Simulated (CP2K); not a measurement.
# C2H5FNSi (SMILES C=C[Si](N)F): AM1

What is the energy change on altering one bond length of C2H5FNSi at AM1? 

Program for the calculation: CP2K 2026.2.

3 further runs of the same task are left out: 1 that didn't finish, 2 set aside as unsound or not needed.

**1. The molecule**

The species is C2H5FNSi (10 atoms), meant as a doublet with charge 0. SMILES: `C=C[Si](N)F`. The coordinates come from a PBE0-D4/def2-TZVP relaxation. This is one conformer, not always the lowest.

Bond lengths: C1–C2 1.333 Å, C2–Si3 1.847 Å, Si3–N4 1.701 Å, Si3–F5 1.613 Å, C1–H6 1.086 Å, C1–H7 1.086 Å, C2–H8 1.088 Å, N4–H9 1.005 Å, N4–H10 1.009 Å. Some angles: C1–C2–Si3 123.0°, C2–Si3–N4 109.0°, C2–Si3–F5 107.0°, N4–Si3–F5 114.5°, C1–C2–H8 118.8°, Si3–C2–H8 118.1°, C2–C1–H6 122.1°, C2–C1–H7 121.6°, Si3–N4–H9 122.4°, Si3–N4–H10 121.7°.

**2. The energy at AM1**

File molecule.inp:

```
&GLOBAL
    PROJECT molecule
    RUN_TYPE ENERGY
    PRINT_LEVEL MEDIUM
&END

&FORCE_EVAL
    METHOD QUICKSTEP
    &DFT
        MULTIPLICITY 2
        LSD T
        &QS
            METHOD AM1
            EPS_DEFAULT 1.0E-10
            &SE
                &COULOMB
                    CUTOFF [angstrom] 50
                    RC_RANGE [angstrom] 0
                &END
                &EXCHANGE
                    CUTOFF [angstrom] 50
                    RC_RANGE [angstrom] 0
                &END
            &END
        &END
        # isolated system
        &POISSON
            PERIODIC NONE
            POISSON_SOLVER ANALYTIC
        &END
        &SCF
            SCF_GUESS ATOMIC
            EPS_SCF 1.0E-07
            MAX_SCF 80
            ADDED_MOS 2
            &DIAGONALIZATION
                ALGORITHM STANDARD
            &END
            &MIXING
                METHOD DIRECT_P_MIXING
                ALPHA 0.4
            &END
        &END
        &PRINT
            &MOMENTS
                PERIODIC F
                REFERENCE COM
                MAX_MOMENT 1
            &END
            &MO ON
                ENERGIES T
                OCCUPATION_NUMBERS T
                NDIGITS 6
                &EACH
                    QS_SCF 0
                &END
                ADD_LAST NUMERIC
            &END
            &HIRSHFELD OFF
            &END
        &END
    &END
    # atoms, cell and kinds
    &SUBSYS
        # vacuum box
        &CELL
            ABC 19.5 20.3 19.4
            PERIODIC NONE
        &END
        &COORD
            SCALED T
            C    0.44921282   0.57663300   0.44124742
            C    0.45250000   0.51103695   0.44253093
            Si   0.52122821   0.46541133   0.48741753
            N    0.54657692   0.50923399   0.55767010
            F    0.49152051   0.39311084   0.50455670
            H    0.40951026   0.60276108   0.41304124
            H    0.48636154   0.60688916   0.46842784
            H    0.41485385   0.48290394   0.41339691
            H    0.59048974   0.49960345   0.58289691
            H    0.51276154   0.53435222   0.58695876
        &END
    &END
&END
```

Run with:

```sh
OMP_NUM_THREADS=1 cp2k.psmp -i molecule.inp -o molecule.out
```

The program printed, cut to the lines that bear on the results:

```text
CP2K| version string:                                       CP2K version 2026.2
[...]
 GLOBAL| Method name                                                        CP2K
[...]
 GLOBAL| Run type                                                         ENERGY
[...]
                             - Atoms:                                         10
[...]
                             - Spherical basis functions:                     25
[...]
 Number of electrons:                                                         15
[...]
     1 P_Mix/Diag. 0.40E+00    0.0     0.34733305       -33.6123213858 -3.36E+01
[...]
    32 DIIS/Diag.  0.68E-07    0.0     0.00000010       -40.5335477285 -1.21E-13
  *** SCF run converged in    32 steps ***
  Core-core repulsion energy [eV]:                           1943.46824543137495
  Core Hamiltonian energy [eV]:                             -1816.64042289901909
  Two-electron integral energy [eV]:                        -2459.60349768176820
  Electronic energy [eV]:                                   -3046.44217173990364
  Total energy [eV]:                                        -1102.97392630852823
  Atomic reference energy [eV]:                              1098.85108141414344
  Heat of formation [kcal/mol]:                               -95.07506942324311
[...]
 SE_DIPOLE| Moment [Debye]         -1.05560002      -1.26426600      -0.31253757
 SE_DIPOLE| Derivative [a.u.]       0.00000000       0.00000000       0.00000000
 ENERGY| Total FORCE_EVAL ( QS ) energy [hartree]            -40.533547728509895
[...]
```

Run time: 0.26 s. Hardware: 1 thread of Arm Neoverse V2, shared host.

**3. The distorted shape, same level**

File run.inp:

```
&GLOBAL
 PROJECT run
 RUN_TYPE ENERGY
 PRINT_LEVEL MEDIUM
&END GLOBAL

&FORCE_EVAL
 METHOD QUICKSTEP
 &DFT
  CHARGE 0
  MULTIPLICITY 2
  SPIN_POLARIZED T
  &QS
   METHOD AM1
   EPS_DEFAULT 1.0E-10
   &SE
    &COULOMB
     CUTOFF [angstrom] 50
     RC_RANGE [angstrom] 0
    &END COULOMB
    &EXCHANGE
     CUTOFF [angstrom] 50
     RC_RANGE [angstrom] 0
    &END EXCHANGE
   &END SE
  &END QS
  &POISSON
   PERIODIC NONE
   POISSON_SOLVER ANALYTIC
  &END POISSON
  &SCF
   SCF_GUESS ATOMIC
   EPS_SCF 1.0E-07
   MAX_SCF 40
   &OT ON
    MINIMIZER CG
    PRECONDITIONER FULL_SINGLE_INVERSE
   &END OT
   &OUTER_SCF
    EPS_SCF 1.0E-07
    MAX_SCF 10
   &END OUTER_SCF
  &END SCF
  &PRINT
   &MOMENTS
    PERIODIC F
    REFERENCE COM
    MAX_MOMENT 1
   &END MOMENTS
   &MO_CUBES
    NLUMO 3
    NHOMO -1
    WRITE_CUBE F
   &END MO_CUBES
   &HIRSHFELD OFF
   &END HIRSHFELD
  &END PRINT
 &END DFT
 &SUBSYS
  &CELL
   ABC [angstrom] 19.9 20.6 19.6
   PERIODIC NONE
  &END CELL
  &COORD
   SCALED T
   C    0.44013173   0.58226112   0.43518270
   C    0.44335284   0.51762034   0.43645311
   Si   0.53090344   0.45917092   0.49421015
   N    0.55574264   0.50235539   0.56374587
   F    0.50179289   0.38792335   0.51117444
   H    0.40122721   0.60800869   0.40726434
   H    0.47653374   0.61207665   0.46208577
   H    0.40646339   0.48989704   0.40761638
   H    0.59877279   0.49286510   0.58871526
   H    0.52260696   0.52710782   0.59273566
  &END COORD
 &END SUBSYS
&END FORCE_EVAL
```

Run with:

```sh
OMP_NUM_THREADS=1 cp2k.psmp -i run.inp -o run.out
```

The program printed, cut to the lines that bear on the results:

```text
CP2K| version string:                                       CP2K version 2026.2
[...]
 GLOBAL| Method name                                                        CP2K
[...]
 GLOBAL| Run type                                                         ENERGY
[...]
                             - Atoms:                                         10
[...]
                             - Spherical basis functions:                     25
[...]
 Number of electrons:                                                         15
[...]
     1 OT CG       0.80E-01    0.0     0.15497899       -34.4544405045 -3.45E+01
[...]
    35 OT CG       0.37E+00    0.0     0.00000009       -40.4771422847 -3.86E-12
  *** SCF run converged in    35 steps ***
  Core-core repulsion energy [eV]:                           1834.30274728888344
  Core Hamiltonian energy [eV]:                             -1811.72612438385090
  Two-electron integral energy [eV]:                        -2248.03135806294904
  Electronic energy [eV]:                                   -2935.74180341532565
  Total energy [eV]:                                        -1101.43905612644221
  Atomic reference energy [eV]:                              1098.85108141414344
  Heat of formation [kcal/mol]:                               -59.68011936915646
[...]
 SE_DIPOLE| Moment [Debye]         -1.63925268      -0.44307213      -0.92911761
 SE_DIPOLE| Derivative [a.u.]       0.00000000       0.00000000       0.00000000
 *** WARNING in qs_scf_post_se.F:140 :: Printing of MO cube files not ***
 *** implemented for Semi-Empirical method.                           ***
 ENERGY| Total FORCE_EVAL ( QS ) energy [hartree]            -40.477142284737646
[...]
```

Wall time 1.2 s (1 thread of Arm Neoverse V2, shared host).

**4. What came out**

At AM1:

```
                                                          quantity           value
                                         first shape: total energy    -40.53355 Eh
                                        first shape: dipole moment          1.68 D
                   first shape: HOMO energy (highest over α and β)        -8.20 eV
                    first shape: LUMO energy (lowest over α and β)        -0.25 eV
                                    first shape: heat of formation  -95.1 kcal/mol
                                     distorted shape: total energy    -40.47714 Eh
                                    distorted shape: dipole moment          1.94 D
                                distorted shape: heat of formation  -59.7 kcal/mol
energy change with the C2–Si3 bond stretched from 1.847 to 2.401 Å        1.535 eV
```

In words: With the C2–Si3 bond stretched from 1.847 to 2.401 Å the energy rises by 1.53 eV (35 kcal/mol). The first shape isn't relaxed at this level, so the change isn't measured from a minimum.
